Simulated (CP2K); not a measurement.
# PM3 run of CH4BClO (SMILES OCBCl)

Aim: the energy change on altering one bond length of CH4BClO at PM3, from 2 runs. 

The results are computed with CP2K 2026.2.

1 further run of the same task is left out (it didn't finish).

### Step 1. The system as given

CH4BClO has 8 atoms, charge 0, and is taken as a singlet. As SMILES, `OCBCl`. Geometry: relaxed at GFN2-xTB. This is one conformer, not always the lowest.

Bond lengths: O1–C2 1.416 Å, C2–B3 1.579 Å, B3–Cl4 1.693 Å, O1–H5 0.966 Å, C2–H6 1.099 Å, C2–H7 1.105 Å, B3–H8 1.172 Å. Angles: O1–C2–B3 117.5°, C2–B3–Cl4 119.4°, O1–C2–H6 106.9°, O1–C2–H7 108.2°, B3–C2–H6 110.7°, B3–C2–H7 108.2°, C2–O1–H5 108.9°, C2–B3–H8 121.0°, Cl4–B3–H8 119.5°, H6–C2–H7 104.6°.

### Step 2. Energy and gradient at PM3

The input, calc.inp:

```
&global
    project_name calc
    run_type ENERGY_FORCE
    print_level MEDIUM
&end global
&force_eval
    method Quickstep
    &dft
        &qs
            method PM3
            eps_default 1.0E-10
            &se
                &coulomb
                    cutoff [angstrom] 50
                    rc_range [angstrom] 0
                &end coulomb
                &exchange
                    cutoff [angstrom] 50
                    rc_range [angstrom] 0
                &end exchange
            &end se
        &end qs
        &poisson
            periodic NONE
            poisson_solver ANALYTIC
        &end poisson
        ! self-consistent field
        &scf
            scf_guess ATOMIC
            eps_scf 1.0E-07
            max_scf 50
            &ot
                minimizer DIIS
                preconditioner FULL_SINGLE_INVERSE
            &end ot
            &outer_scf
                eps_scf 1.0E-07
                max_scf 8
            &end outer_scf
        &end scf
        &print
            &moments
                periodic F
                reference COM
                max_moment 1
            &end moments
            &mo_cubes
                nlumo 3
                nhomo -1
                write_cube F
            &end mo_cubes
            &hirshfeld OFF
            &end hirshfeld
        &end print
    &end dft
    ! structure
    &subsys
        ! vacuum box
        &cell
            abc 11 11.4 10.3
            periodic NONE
        &end cell
        &coord
            O      5.295435     7.379225     4.563220
            C      5.972785     6.352015     5.264180
            B      5.347545     4.903255     5.216590
            Cl     3.992935     4.613195     4.242580
            H      4.621495     6.979795     3.997450
            H      6.081835     6.693495     6.302550
            H      7.007065     6.295245     4.879770
            H      5.820855     4.020775     5.824610
        &end coord
    &end subsys
    ! extra output
    &print
        &forces ON
        &end forces
    &end print
&end force_eval
```

On the command line:

```sh
$ OMP_NUM_THREADS=1 cp2k.psmp -i calc.inp > calc.out 2>&1
```

Log:

```text
CP2K| version string:                                       CP2K version 2026.2
[...]
 GLOBAL| Method name                                                        CP2K
[...]
 GLOBAL| Run type                                                   ENERGY_FORCE
[...]
                             - Atoms:                                          8
[...]
                             - Spherical basis functions:                     20
[...]
 Number of electrons:                                                         24
[...]
     1 OT DIIS     0.80E-01    0.0     0.48229218       -26.6113266265 -2.66E+01
[...]
    22 OT DIIS     0.80E-01    0.0     0.00000009       -31.2362008736 -1.41E-12
  *** SCF run converged in    22 steps ***
  Core-core repulsion energy [eV]:                           1379.40303232657243
  Core Hamiltonian energy [eV]:                             -1315.35753812093526
  Two-electron integral energy [eV]:                        -1828.05149279441389
  Electronic energy [eV]:                                   -2229.38328451814232
  Total energy [eV]:                                         -849.98025219156978
  Atomic reference energy [eV]:                               846.34246144774909
  Heat of formation [kcal/mol]:                               -83.88945409686421
[...]
 SE_DIPOLE| Moment [Debye]         -1.10010553       0.93008763      -0.80994525
 SE_DIPOLE| Derivative [a.u.]       0.00000000       0.00000000       0.00000000
 *** WARNING in qs_scf_post_se.F:140 :: Printing of MO cube files not ***
 *** implemented for Semi-Empirical method.                           ***
 ENERGY| Total FORCE_EVAL ( QS ) energy [hartree]            -31.236200873583584
 FORCES| Atomic forces [hartree/bohr]
 FORCES|   Atom     x               y               z               |f|
 FORCES|      1 -3.23557343E-03 -1.57266589E-02  6.94057604E-04   1.60710439E-02
 FORCES|      2 -5.59636455E-03  2.59476296E-03 -9.95429556E-03   1.17106828E-02
 FORCES|      3 -9.36217055E-03  1.18976402E-02 -1.03588449E-02   1.83442020E-02
 FORCES|      4  6.09550809E-03  2.95173364E-03  4.07693450E-03   7.90502026E-03
 FORCES|      5  1.26065150E-02  3.97005611E-03  1.03029201E-02   1.67581541E-02
 FORCES|      6 -4.67108564E-03  1.16343641E-03  2.04544733E-03   5.23034225E-03
 FORCES|      7 -1.73123146E-03 -7.21361733E-04 -3.46858126E-03   3.94316891E-03
 FORCES|      8  5.89440248E-03 -6.12960864E-03  6.66236221E-03   1.08029233E-02
 FORCES| Sum    -1.19348975E-15 -1.48492330E-15  5.96744876E-16
 FORCES| Total atomic force                                       1.99637657E-15
[...]
```

Run time: 0.68 s. Hardware: 1 thread of Arm Neoverse V2, shared host.

### Step 3. The distorted shape at the same level

The input, gas.inp:

```
&GLOBAL
  PROJECT_NAME gas
  RUN_TYPE ENERGY_FORCE
  PRINT_LEVEL MEDIUM
&END GLOBAL

&FORCE_EVAL
  METHOD QS
  &DFT
    &QS
      METHOD PM3
      EPS_DEFAULT 1.0E-10
      &SE
        &COULOMB
          CUTOFF [angstrom] 50
          RC_RANGE [angstrom] 0
        &END COULOMB
        &EXCHANGE
          CUTOFF [angstrom] 50
          RC_RANGE [angstrom] 0
        &END EXCHANGE
      &END SE
    &END QS
    &POISSON
      PERIODIC NONE
      POISSON_SOLVER ANALYTIC
    &END POISSON
    &SCF
      SCF_GUESS ATOMIC
      EPS_SCF 1.0E-07
      MAX_SCF 50
      &OT
        MINIMIZER DIIS
        PRECONDITIONER FULL_SINGLE_INVERSE
      &END OT
      &OUTER_SCF
        EPS_SCF 1.0E-07
        MAX_SCF 8
      &END OUTER_SCF
    &END SCF
    &PRINT
      &MOMENTS
        PERIODIC F
        REFERENCE COM
        MAX_MOMENT 1
      &END MOMENTS
      &MO_CUBES
        NLUMO 3
        NHOMO -1
        WRITE_CUBE F
      &END MO_CUBES
      &HIRSHFELD OFF
      &END HIRSHFELD
    &END PRINT
  &END DFT
  &SUBSYS
    &CELL
      ABC 11.6 11.4 10.3
      PERIODIC NONE
    &END CELL
    &COORD
      O      5.285144     7.379225     4.563220
      C      5.962494     6.352015     5.264180
      B      5.337254     4.903255     5.216590
      Cl     3.982644     4.613195     4.242580
      H      4.611204     6.979795     3.997450
      H      6.071544     6.693495     6.302550
      H      7.617356     6.261182     4.649119
      H      5.810564     4.020775     5.824610
    &END COORD
  &END SUBSYS
  &PRINT
    &FORCES ON
    &END FORCES
  &END PRINT
&END FORCE_EVAL
```

On the command line:

```sh
$ OMP_NUM_THREADS=1 cp2k.psmp -i gas.inp -o gas.out
```

Log:

```text
CP2K| version string:                                       CP2K version 2026.2
[...]
 GLOBAL| Method name                                                        CP2K
[...]
 GLOBAL| Run type                                                   ENERGY_FORCE
[...]
                             - Atoms:                                          8
[...]
                             - Spherical basis functions:                     20
[...]
 Number of electrons:                                                         24
[...]
     1 OT DIIS     0.80E-01    0.0     0.47770362       -26.7686592912 -2.68E+01
[...]
    20 OT DIIS     0.80E-01    0.0     0.00000010       -31.1377129563 -8.53E-13
  *** SCF run converged in    20 steps ***
  Core-core repulsion energy [eV]:                           1351.56896039336061
  Core Hamiltonian energy [eV]:                             -1310.08140575691937
  Two-electron integral energy [eV]:                        -1777.57562861320253
  Electronic energy [eV]:                                   -2198.86922006352052
  Total energy [eV]:                                         -847.30025967015990
  Atomic reference energy [eV]:                               846.34246144774909
  Heat of formation [kcal/mol]:                               -22.08735347119070
[...]
 SE_DIPOLE| Moment [Debye]         -0.80376328       0.77472287      -0.88072787
 SE_DIPOLE| Derivative [a.u.]       0.00000000       0.00000000       0.00000000
 *** WARNING in qs_scf_post_se.F:140 :: Printing of MO cube files not ***
 *** implemented for Semi-Empirical method.                           ***
 ENERGY| Total FORCE_EVAL ( QS ) energy [hartree]            -31.137712956337751
 FORCES| Atomic forces [hartree/bohr]
 FORCES|   Atom     x               y               z               |f|
 FORCES|      1  1.16412450E-02 -3.00907387E-02  9.86524343E-03   3.37386154E-02
 FORCES|      2  6.19082986E-02  8.33648675E-03 -4.75194794E-02   7.84871669E-02
 FORCES|      3  1.14175180E-03  1.53659047E-02 -1.45620536E-02   2.12006611E-02
 FORCES|      4  5.71522798E-03  3.26966573E-03  4.19853076E-03   7.80911041E-03
 FORCES|      5  1.39577176E-02  3.48695419E-03  8.63350631E-03   1.67783838E-02
 FORCES|      6  4.56487843E-03  1.30405972E-03 -3.61486663E-03   5.96707195E-03
 FORCES|      7 -1.04277325E-01  4.26480364E-03  3.57672007E-02   1.10323351E-01
 FORCES|      8  5.34820589E-03 -5.93713606E-03  7.23191837E-03   1.07774549E-02
 FORCES| Sum    -8.88178420E-16  5.86336535E-16  2.08166817E-16
 FORCES| Total atomic force                                       1.08442836E-15
[...]
```

Wall time 0.61 s (1 thread of Arm Neoverse V2, shared host).

### Step 4. Outcome

At PM3:

| quantity | value |
| --- | --- |
| first shape: total energy | -31.23620 Eh |
| first shape: dipole moment | 1.65 D |
| first shape: heat of formation at this unrelaxed shape | -83.9 kcal/mol |
| first shape: largest force on an atom | 0.943 eV/Å |
| distorted shape: total energy | -31.13771 Eh |
| distorted shape: dipole moment | 1.42 D |
| distorted shape: heat of formation at this unrelaxed shape | -22.1 kcal/mol |
| distorted shape: largest force on an atom | 5.673 eV/Å |
| energy change with the C2–H7 bond stretched from 1.105 to 1.768 Å | 2.680 eV |

What this shows: With the C2–H7 bond stretched from 1.105 to 1.768 Å the energy rises by 2.68 eV (62 kcal/mol). The first shape isn't relaxed at this level, so the change isn't measured from a minimum. The largest force (first shape) is 0.94 eV/Å: the shape isn't a stationary point for this species at this level.
